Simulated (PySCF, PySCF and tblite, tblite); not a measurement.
**C3H8BNSi: a path driven as rotation about a bond, and NMR exchange**

How fast is rotation about a bond in C3H8BNSi (`C#C[C@H]([SiH3])BN`), and when do the exchanging lines merge?

Programs: PySCF 2.14.0 with density-fitted response routines of our own, and tblite 0.8.0. All values are computed, except where a source is named. Atoms count from 0 throughout.

## 1. The starting structure

14 atoms, charge 0, multiplicity 1; geometry from: force field or distance geometry start.

Bonds of the start (Å): B4–H11 1.18, B4–N5 1.53, C0–C1 1.20, C0–H6 1.06, C1–C2 1.47, C2–B4 1.60, C2–H7 1.11, C2–Si3 1.87, N5–H12 1.05, N5–H13 1.04, Si3–H10 1.47, Si3–H8 1.48, Si3–H9 1.46.

## 2. GFN2-xTB relaxation, start minimum

Job settings and geometry (Å):

```
{"job": {"xc": "GFN2-xTB", "basis": "xTB", "kind": "relax"}, "charge": 0, "multiplicity": 1}
C      1.007600     2.449400     0.334800
C      0.741000     1.286500     0.472000
C      0.448900    -0.143600     0.664500
Si     1.252900    -1.129600    -0.704900
B     -1.136900    -0.367500     0.646000
N     -1.965300     0.040600    -0.577300
H      1.221700     3.482000     0.203500
H      0.847400    -0.471500     1.643600
H      0.958100    -2.567100    -0.504400
H      0.740800    -0.700800    -2.000800
H      2.706300    -0.936500    -0.647600
H     -1.674800    -0.844100     1.581100
H     -2.689300     0.716300    -0.228600
H     -2.459100    -0.814500    -0.904000
```

Started as:

```sh
$ OMP_NUM_THREADS=1 python ens_run.py task.json out
```

The driver reads the study from task.json and runs its stages one after another.

What it wrote:

```text
step      E/eV     max force
  0    -443.26094    1.704
  1    -443.37538    1.097
  2    -443.35925    3.910
  3    -443.42521    0.562
  4    -443.43173    0.204
  5    -443.43735    0.206
  6    -443.44140    0.249
  7    -443.44423    0.212
  8    -443.44849    0.174
  9    -443.45253    0.183
 10    -443.45686    0.213
 11    -443.46120    0.255
 12    -443.46637    0.240
 13    -443.47295    0.251
 14    -443.48444    0.380
 15    -443.50801    1.448
 16    -443.55852    1.316
 17    -443.66776    2.266
 18    -443.82212    1.670
 19    -443.94738    1.556
 20    -443.92176    2.394
 21    -444.12299    0.624
 22    -444.16986    0.509
 23    -444.21724    0.488
 24    -444.25462    0.481
 25    -444.30779    0.526
 26    -444.34616    0.712
 27    -444.36707    0.404
 28    -444.38070    0.375
 29    -444.39817    0.265
 30    -444.41115    0.249
 31    -444.41875    0.256
 32    -444.42759    0.306
 33    -444.43616    0.249
 34    -444.44308    0.171
 35    -444.44699    0.208
 36    -444.45111    0.212
 37    -444.45674    0.193
 38    -444.46417    0.153
 39    -444.46826    0.161
 40    -444.47211    0.150
 41    -444.47626    0.164
 42    -444.48114    0.154
 43    -444.48519    0.137
 44    -444.48798    0.128
 45    -444.49033    0.138
 46    -444.49339    0.163
 47    -444.49747    0.154
 48    -444.50152    0.125
 49    -444.50411    0.130
 50    -444.50548    0.118
 51    -444.50649    0.100
 52    -444.50755    0.068
 53    -444.50839    0.070
 54    -444.50886    0.058
 55    -444.50916    0.058
 56    -444.50947    0.054
 57    -444.50980    0.043
 58    -444.51010    0.049
 59    -444.51029    0.043
 60    -444.51058    0.057
 61    -444.51098    0.066
 62    -444.51148    0.082
 63    -444.51194    0.107
 64    -444.51246    0.105
 65    -444.51319    0.107
 66    -444.51392    0.163
 67    -444.51428    0.279
 68    -444.51505    0.068
 69    -444.51557    0.061
 70    -444.51611    0.099
 71    -444.51686    0.101
 72    -444.51746    0.064
 73    -444.51776    0.033
 74    -444.51789    0.025
 75    -444.51797    0.033
 76    -444.51809    0.042
 77    -444.51825    0.042
 78    -444.51839    0.030
 79    -444.51848    0.017
 80    -444.51854    0.026
 81    -444.51863    0.040
 82    -444.51879    0.055
 83    -444.51908    0.058
 84    -444.51946    0.047
 85    -444.51981    0.044
 86    -444.52010    0.041
 87    -444.52039    0.060
 88    -444.52070    0.049
 89    -444.52102    0.047
 90    -444.52132    0.046
 91    -444.52159    0.065
 92    -444.52187    0.067
 93    -444.52216    0.049
 94    -444.52242    0.041
 95    -444.52264    0.051
 96    -444.52285    0.062
 97    -444.52305    0.050
 98    -444.52324    0.038
 99    -444.52339    0.028
100    -444.52349    0.036
101    -444.52357    0.028
102    -444.52362    0.017
103    -444.52364    0.013
104    -444.52366    0.011
105    -444.52367    0.010
106    -444.52369    0.012
107    -444.52372    0.012
108    -444.52374    0.011
109    -444.52375    0.008
110    -444.52376    0.009
111    -444.52377    0.008
112    -444.52378    0.010
113    -444.52380    0.012
114    -444.52382    0.014
115    -444.52385    0.013
116    -444.52387    0.014
117    -444.52390    0.013
118    -444.52392    0.009
119    -444.52393    0.006
120    -444.52393    0.005
121    -444.52394    0.004
122    -444.52394    0.004
123    -444.52394    0.003
124    -444.52394    0.003
125    -444.52394    0.002
```

Relaxing gained 1.263 eV and moved the atoms by 0.56 Å on average (rms).

## 3. Relaxed scan, rotation

Job settings and geometry (Å):

```
{"job": {"xc": "GFN2-xTB", "basis": "xTB", "coordinate": [["t", [2, 4, 5, 12], 0.25], ["t", [2, 4, 5, 13], 0.25], ["t", [11, 4, 5, 12], 0.25], ["t", [11, 4, 5, 13], 0.25]], "kind": "drive"}, "charge": 0, "multiplicity": 1}
C      0.721323     2.384440     0.164824
C      0.583974     1.215295     0.392966
C      0.358930    -0.187557     0.633173
Si     1.378412    -1.193243    -0.642143
B     -1.171387    -0.598431     0.550014
N     -2.061136     0.218420    -0.117191
H      0.867380     3.408788    -0.007665
H      0.763362    -0.433165     1.620922
H      1.234506    -2.624407    -0.361832
H      0.908613    -0.903424    -2.000035
H      2.788769    -0.809259    -0.524394
H     -1.552701    -1.601735     1.024452
H     -1.779213     1.097147    -0.523010
H     -3.041508     0.026658    -0.232248
```

What it wrote:

```text
point  coordinate     E/eV
  0    102.800     -444.47071
  1    117.000     -444.32304
  2    131.500     -444.09626
  3    146.700     -443.83747
  4    162.400     -443.62183
  5    178.700     -443.53747
  6    195.100     -443.61632
  7    210.900     -443.82965
  8    226.100     -444.09074
  9    240.600     -444.32111
 10    254.700     -444.47164
 11    268.800     -444.52317
```

The highest point is number 5, 21.5 kcal/mol above the first.

## 4. Nudged elastic band, leg 1

The job, as its differences from that of step 3:

```diff
@@ -1,2 +1,2 @@
-{"job": {"xc": "GFN2-xTB", "basis": "xTB", "coordinate": [["t", [2, 4, 5, 12], 0.25], ["t", [2, 4, 5, 13], 0.25], ["t", [11, 4, 5, 12], 0.25], ["t", [11, 4, 5, 13], 0.25]], "kind": "drive"}, "charge": 0, "multiplicity": 1}
+{"job": {"xc": "GFN2-xTB", "basis": "xTB", "kind": "neb"}, "charge": 0, "multiplicity": 1}
 C      0.721323     2.384440     0.164824
```

What it wrote:

```text
image   E - E0 / eV
  0       0.0000
  1       0.1719
  2       0.6991
  3       0.9860
  4       0.5785
  5       0.1077
  6      -0.0000
```

The highest point is number 3, 22.7 kcal/mol above the first.

## 5. Saddle search, leg 1

Job settings and geometry (Å):

```
{"job": {"xc": "GFN2-xTB", "basis": "xTB", "kind": "saddle"}, "charge": 0, "multiplicity": 1}
C      0.623131     2.375268     0.226653
C      0.505844     1.200805     0.438202
C      0.296937    -0.208901     0.647425
Si     1.386831    -1.162254    -0.624016
B     -1.195332    -0.689043     0.482610
N     -2.225717     0.118636    -0.158727
H      0.746506     3.404985     0.071226
H      0.691713    -0.485557     1.630590
H      1.297182    -2.598091    -0.356034
H      0.938100    -0.867988    -1.987513
H      2.767882    -0.703819    -0.453007
H     -1.489241    -1.754398     0.884959
H     -1.992754     0.361743    -1.114775
H     -2.351082     1.008614     0.312406
```

What it wrote:

```text
step      E/eV     max force
  0    -443.53798   0.0376
  1    -443.54114   0.0683
  2    -443.54209   0.0838
  3    -443.54241   0.0049
  4    -443.54245   0.0294
  5    -443.54239   0.0319
  6    -443.54249   0.0032
lowest wavenumbers (cm-1): -604.0 74.9 110.5 118.5 143.8 192.9
```

Point group C1; 1 imaginary mode, 604i cm⁻¹, carried by H12, H13, H11. Steps downhill from it reached both ends.

## 6. Saddle search, other pyramid

Job settings and geometry (Å):

```
{"job": {"xc": "GFN2-xTB", "basis": "xTB", "kind": "saddle"}, "charge": 0, "multiplicity": 1}
C      0.623483     2.389416     0.285179
C      0.516945     1.210990     0.478080
C      0.310922    -0.199903     0.683138
Si     1.339771    -1.145204    -0.644432
B     -1.182338    -0.678173     0.536079
N     -2.178051     0.070349    -0.221498
H      0.743488     3.421415     0.141494
H      0.736742    -0.484667     1.650172
H      1.231011    -2.585475    -0.409053
H      0.843459    -0.811518    -1.982636
H      2.732824    -0.710987    -0.516665
H     -1.504698    -1.694935     1.031162
H     -2.982724     0.318586     0.343141
H     -2.556246    -0.473823    -0.989630
```

What it wrote:

```text
step      E/eV     max force
  0    -443.46188   0.3681
  1    -443.48424   0.1512
  2    -443.48684   0.1333
  3    -443.48741   0.0823
  4    -443.48664   0.0825
  5    -443.48770   0.0093
  6    -443.48777   0.0024
lowest wavenumbers (cm-1): -606.3 74.0 112.3 121.7 143.1 179.5
```

Point group C1; 1 imaginary mode, 606i cm⁻¹, carried by H13, H12, H11. Steps downhill from it reached both ends.

## 7. Shieldings, start: PBE0/pcSseg-1

Job settings and geometry (Å):

```
{"job": {"kind": "nmr", "xc": "PBE0", "basis": "pcSseg-1", "pop": false}, "charge": 0, "multiplicity": 1}
C      0.721323     2.384440     0.164824
C      0.583974     1.215295     0.392966
C      0.358930    -0.187557     0.633173
Si     1.378412    -1.193243    -0.642143
B     -1.171387    -0.598431     0.550014
N     -2.061136     0.218420    -0.117191
H      0.867380     3.408788    -0.007665
H      0.763362    -0.433165     1.620922
H      1.234506    -2.624407    -0.361832
H      0.908613    -0.903424    -2.000035
H      2.788769    -0.809259    -0.524394
H     -1.552701    -1.601735     1.024452
H     -1.779213     1.097147    -0.523010
H     -3.041508     0.026658    -0.232248
```

What it wrote:

```text
coarse grid: 11992 points
cycle   1  E = -487.7125781218  dE =  5.549e-01  |g| = 4.666e-01  |ddm| = 3.422e+00
cycle   2  E = -487.7107256846  dE =  1.852e-03  |g| = 4.880e-01  |ddm| = 9.635e-01
cycle   3  E = -487.7663501430  dE = -5.562e-02  |g| = 7.789e-02  |ddm| = 4.645e-01
cycle   4  E = -487.7675523845  dE = -1.202e-03  |g| = 2.726e-02  |ddm| = 7.053e-02
cycle   5  E = -487.7677093429  dE = -1.570e-04  |g| = 9.241e-03  |ddm| = 2.675e-02
cycle   6  E = -487.7677254786  dE = -1.614e-05  |g| = 4.918e-03  |ddm| = 9.482e-03
cycle   7  E = -487.7677314345  dE = -5.956e-06  |g| = 7.847e-04  |ddm| = 4.233e-03
final grid: 110728 points
cycle   8  E = -487.7995734139  dE = -2.633e-05  |g| = 6.989e-03  |ddm| = 3.933e-02
cycle   9  E = -487.7995649642  dE =  8.450e-06  |g| = 9.296e-03  |ddm| = 1.379e-02
cycle  10  E = -487.7995844834  dE = -1.952e-05  |g| = 1.833e-03  |ddm| = 7.549e-03
cycle  11  E = -487.7995852691  dE = -7.857e-07  |g| = 3.915e-04  |ddm| = 1.456e-03
cycle  12  E = -487.7995853028  dE = -3.374e-08  |g| = 1.409e-04  |ddm| = 3.552e-04
cycle  13  E = -487.7995853074  dE = -4.590e-09  |g| = 2.824e-05  |ddm| = 1.269e-04
cycle  14  E = -487.7995853076  dE = -1.716e-10  |g| = 8.083e-06  |ddm| = 2.667e-05
converged SCF energy = -487.7995853076

GIAO shielding tensors (ppm)
atom      isotropic    diamagn.    paramagn.     s11        s22        s33       span
  0 C      111.933     258.773    -146.840     37.703     48.677    249.420    211.717
  1 C       97.814     264.078    -166.264     -5.714      3.964    295.192    300.906
  2 C      178.456     253.180     -74.725    167.963    172.337    195.066     27.103
  3 Si     415.978     878.928    -462.950    378.376    404.080    465.480     87.103
  4 B       62.969     193.354    -130.385     19.416     46.745    122.745    103.329
  5 N      151.117     317.207    -166.090     45.423    185.557    222.369    176.947
  6 H       30.141      34.684      -4.542     24.611     25.241     40.572     15.961
  7 H       29.785      29.647       0.137     24.594     28.348     36.412     11.818
  8 H       27.678      28.643      -0.965     24.278     25.446     33.310      9.032
  9 H       27.993      28.976      -0.983     24.587     26.898     32.492      7.905
 10 H       27.558      28.358      -0.799     24.278     25.659     32.737      8.458
 11 H       26.768      29.851      -3.083     25.913     26.043     28.348      2.435
 12 H       26.722      32.175      -5.453     21.322     27.666     31.178      9.856
 13 H       27.207      28.859      -1.652     22.775     23.757     35.088     12.313
```

Run time: 51 s. Hardware: 1 thread of Intel Xeon at 2.50GHz, shared host; peak memory 0.72 GiB.

In short: HOMO -7.29 eV, LUMO 0.22 eV; dipole 1.51 D.

## 8. Shieldings, saddle of leg 1: PBE0/pcSseg-1

Job settings and geometry (Å):

```
{"job": {"kind": "nmr", "xc": "PBE0", "basis": "pcSseg-1", "pop": false}, "charge": 0, "multiplicity": 1}
C      0.623483     2.389416     0.285179
C      0.516945     1.210990     0.478080
C      0.310922    -0.199903     0.683138
Si     1.339771    -1.145204    -0.644432
B     -1.182338    -0.678173     0.536079
N     -2.178051     0.070349    -0.221498
H      0.743488     3.421415     0.141494
H      0.736742    -0.484667     1.650172
H      1.231011    -2.585475    -0.409053
H      0.843459    -0.811518    -1.982636
H      2.732824    -0.710987    -0.516665
H     -1.504698    -1.694935     1.031162
H     -1.897338     0.215997    -1.184786
H     -2.316221     1.002696     0.153764
```

What it wrote:

```text
coarse grid: 11992 points
cycle   1  E = -487.6577767685  dE =  5.385e-01  |g| = 5.106e-01  |ddm| = 3.444e+00
cycle   2  E = -487.6486443914  dE =  9.132e-03  |g| = 5.586e-01  |ddm| = 1.340e+00
cycle   3  E = -487.7194763510  dE = -7.083e-02  |g| = 6.869e-02  |ddm| = 7.662e-01
cycle   4  E = -487.7202924362  dE = -8.161e-04  |g| = 3.069e-02  |ddm| = 9.373e-02
cycle   5  E = -487.7204745169  dE = -1.821e-04  |g| = 1.565e-02  |ddm| = 3.704e-02
cycle   6  E = -487.7205303490  dE = -5.583e-05  |g| = 4.007e-03  |ddm| = 1.428e-02
cycle   7  E = -487.7205344960  dE = -4.147e-06  |g| = 4.754e-04  |ddm| = 3.964e-03
final grid: 110728 points
cycle   8  E = -487.7514071181  dE = -2.787e-05  |g| = 6.804e-03  |ddm| = 3.936e-02
cycle   9  E = -487.7514020276  dE =  5.091e-06  |g| = 8.404e-03  |ddm| = 1.865e-02
cycle  10  E = -487.7514177313  dE = -1.570e-05  |g| = 1.296e-03  |ddm| = 9.427e-03
cycle  11  E = -487.7514181069  dE = -3.757e-07  |g| = 3.887e-04  |ddm| = 1.121e-03
cycle  12  E = -487.7514181417  dE = -3.473e-08  |g| = 1.200e-04  |ddm| = 4.031e-04
cycle  13  E = -487.7514181451  dE = -3.421e-09  |g| = 2.283e-05  |ddm| = 1.375e-04
cycle  14  E = -487.7514181452  dE = -1.110e-10  |g| = 6.687e-06  |ddm| = 3.006e-05
converged SCF energy = -487.7514181452

GIAO shielding tensors (ppm)
atom      isotropic    diamagn.    paramagn.     s11        s22        s33       span
  0 C      108.506     259.265    -150.759     36.084     47.217    242.218    206.134
  1 C       99.539     263.662    -164.124     -1.529      6.033    294.112    295.641
  2 C      159.960     257.607     -97.647    132.746    161.345    185.787     53.041
  3 Si     422.253     879.433    -457.180    390.712    412.787    463.261     72.549
  4 B       21.866     190.586    -168.720    -41.257      1.298    105.557    146.814
  5 N      225.168     316.375     -91.208    160.801    202.498    312.204    151.402
  6 H       29.987      34.903      -4.916     24.712     25.295     39.955     15.243
  7 H       28.860      30.452      -1.592     23.999     28.457     34.124     10.125
  8 H       27.671      28.769      -1.098     24.231     25.361     33.420      9.190
  9 H       28.136      29.343      -1.206     24.647     27.207     32.556      7.909
 10 H       27.600      28.463      -0.863     24.561     25.785     32.454      7.893
 11 H       24.683      29.280      -4.597     22.371     24.611     27.068      4.696
 12 H       31.191      31.528      -0.337     25.210     28.129     40.235     15.025
 13 H       30.711      30.477       0.234     23.829     27.973     40.331     16.503
```

Run time: 52 s. Hardware: 1 thread of Intel Xeon at 2.50GHz, shared host; peak memory 0.74 GiB.

In short: HOMO -6.84 eV, LUMO -1.26 eV; dipole 1.30 D.

## 9. Single-point energy: PBE0/pcSseg-1

Job settings and geometry (Å):

```
{"job": {"kind": "sp", "xc": "PBE0", "basis": "pcSseg-1", "pop": false}, "charge": 0, "multiplicity": 1}
C      0.673295     2.402325     0.336001
C      0.496000     1.228427     0.496945
C      0.292323    -0.181268     0.711899
Si     1.259818    -1.110757    -0.675440
B     -1.180150    -0.687388     0.605890
N     -2.112031    -0.015536    -0.295302
H      0.809571     3.433440     0.202363
H      0.764623    -0.465778     1.657325
H      1.152226    -2.558605    -0.459379
H      0.731374    -0.761936    -1.992913
H      2.663611    -0.705288    -0.564214
H     -1.495511    -1.648850     1.228414
H     -2.945270     0.313634     0.176624
H     -2.435292    -0.616349    -1.043679
```

What it wrote:

```text
coarse grid: 11992 points
cycle   1  E = -487.6525709946  dE =  5.489e-01  |g| = 5.227e-01  |ddm| = 3.457e+00
cycle   2  E = -487.6368834634  dE =  1.569e-02  |g| = 5.911e-01  |ddm| = 1.463e+00
cycle   3  E = -487.7179138401  dE = -8.103e-02  |g| = 6.406e-02  |ddm| = 8.957e-01
cycle   4  E = -487.7186819394  dE = -7.681e-04  |g| = 2.298e-02  |ddm| = 9.027e-02
cycle   5  E = -487.7188091439  dE = -1.272e-04  |g| = 4.053e-03  |ddm| = 2.885e-02
cycle   6  E = -487.7188134862  dE = -4.342e-06  |g| = 1.111e-03  |ddm| = 5.999e-03
final grid: 110728 points
cycle   7  E = -487.7500655453  dE = -2.522e-05  |g| = 7.274e-03  |ddm| = 4.009e-02
cycle   8  E = -487.7500596637  dE =  5.882e-06  |g| = 9.034e-03  |ddm| = 1.952e-02
cycle   9  E = -487.7500777865  dE = -1.812e-05  |g| = 7.800e-04  |ddm| = 1.036e-02
cycle  10  E = -487.7500778924  dE = -1.059e-07  |g| = 3.964e-04  |ddm| = 8.978e-04
cycle  11  E = -487.7500779274  dE = -3.499e-08  |g| = 1.344e-04  |ddm| = 3.470e-04
cycle  12  E = -487.7500779318  dE = -4.386e-09  |g| = 2.326e-05  |ddm| = 1.287e-04
cycle  13  E = -487.7500779319  dE = -1.198e-10  |g| = 6.422e-06  |ddm| = 3.149e-05
converged SCF energy = -487.7500779319
```

Run time: 25 s. Hardware: 1 thread of Intel Xeon at 2.50GHz, shared host; peak memory 0.58 GiB.

In short: HOMO -6.76 eV, LUMO -1.21 eV; dipole 1.49 D.

## 10. Barriers, rates and exchange

Job settings and geometry (Å):

```
{"job": {"smiles": "C#CC([SiH3])BN", "charge": 0, "mult": 1, "motion": "rotation", "what": "aminoborane", "atoms": [4, 5], "drives": [{"terms": [["t", [2, 4, 5, 12], 0.25], ["t", [2, 4, 5, 13], 0.25], ["t", [11, 4, 5, 12], 0.25], ["t", [11, 4, 5, 13], 0.25]], "by": 180, "n": 12}], "flip": [4, 5], "study": "path", "level": {"kind": "nmr", "xc": "PBE0", "basis": "pcSseg-1"}, "fields": [60, 90, 600], "first": 4, "seed": 412, "kind": "path"}, "charge": 0, "multiplicity": 1}
C      0.721323     2.384440     0.164824
C      0.583974     1.215295     0.392966
C      0.358930    -0.187557     0.633173
Si     1.378412    -1.193243    -0.642143
B     -1.171387    -0.598431     0.550014
N     -2.061136     0.218420    -0.117191
H      0.867380     3.408788    -0.007665
H      0.763362    -0.433165     1.620922
H      1.234506    -2.624407    -0.361832
H      0.908613    -0.903424    -2.000035
H      2.788769    -0.809259    -0.524394
H     -1.552701    -1.601735     1.024452
H     -1.779213     1.097147    -0.523010
H     -3.041508     0.026658    -0.232248
```

What it wrote:

```text
stationary points (kcal/mol above the start)
  n  kind          group   xTB      DFT    lowest mode
  0  minimum      C1       0.00     0.00      63.1
  1  saddle       C1      22.63    30.12    -604.0
  2  saddle       C1      23.89    31.13    -606.3
  3  minimum      C1      -0.00     0.00      63.0

GFN2-xTB energies: T/K, barrier G, reaction G (kcal/mol), k forward, k back (1/s)
 150.00    21.02     0.00   1.52e-18   1.52e-18
 200.00    21.02     0.00   9.51e-11   9.55e-11
 250.00    21.03     0.00   4.83e-06   4.85e-06
 298.15    21.04     0.00     0.0055    0.00552
 350.00    21.06     0.00       1.27       1.27
 400.00    21.08     0.00       64.5       64.7
 500.00    21.15     0.00   1.63e+04   1.64e+04

PBE0/pcSseg-1 + D3(BJ) energies: T/K, barrier G, reaction G (kcal/mol), k forward, k back (1/s)
 150.00    28.51     0.00   1.95e-29   1.96e-29
 200.00    28.51     0.00   6.65e-19   6.68e-19
 250.00    28.51     0.00   1.48e-12   1.48e-12
 298.15    28.52     0.00   1.93e-08   1.94e-08
 350.00    28.54     0.00    2.9e-05   2.91e-05
 400.00    28.57     0.00    0.00567    0.00569
 500.00    28.63     0.00        9.4       9.42
```

Barriers by level (kcal/mol; entropies in cal/(mol K)). Zero-point and thermal terms come from xTB in every row. ΔG‡ leaves symmetry out; the rate counts equivalent paths (a factor of 2) and all 2 saddles; effective ΔG‡, where given, is the barrier that would give that rate by Eyring's equation alone:

```csv
level,ΔE‡,with zero-point,ΔH‡,ΔS‡,ΔG‡ (298 K),ΔE of reaction,k at 298 K (1/s),effective ΔG‡
GFN2-xTB,22.63,21.02,20.93,-0.4,21.04,0.00,0.0055,20.54
PBE0/pcSseg-1 + D3(BJ),30.12,28.51,28.42,-0.4,28.52,0.00,1.9e-08,27.98
```

Sites that the driver pairs across this motion, and where their lines would merge (no couplings; faster rotations or exchange between molecules can average them sooner):

```csv
nucleus,sites: shielding (ppm),proton frequency (MHz),spread (Hz),coalescence (K),lines at 298 K
1H,H12: 26.72; H13: 27.21,60,29,534,2
1H,H12: 26.72; H13: 27.21,90,44,542,2
1H,H12: 26.72; H13: 27.21,600,291,583,2
```

## 11. Summary of results

```
                        quantity                               value
barrier (PBE0/pcSseg-1 + D3(BJ))  ΔE‡ 30.1, ΔG‡(298 K) 28.5 kcal/mol
              barrier (GFN2-xTB)                   ΔE‡ 22.6 kcal/mol
                   rate at 298 K                         1.9e-08 s⁻¹
                 end of the path   the start, renumbered or mirrored
           coalescence of 1H H12                    583 K at 600 MHz
```

What this shows: The barrier is 30.1 kcal/mol at the DFT level (xTB: 22.6); with thermal terms and the count of paths the DFT value gives a rate of 1.9e-08 s⁻¹ at 298 K. An error of 1.4 kcal/mol changes that rate tenfold. The 1H lines of H12 and its partners, 291 Hz apart at 600 MHz, merge at 583 K, so by this path alone the exchange at 298 K is slow for them; other paths were not followed.
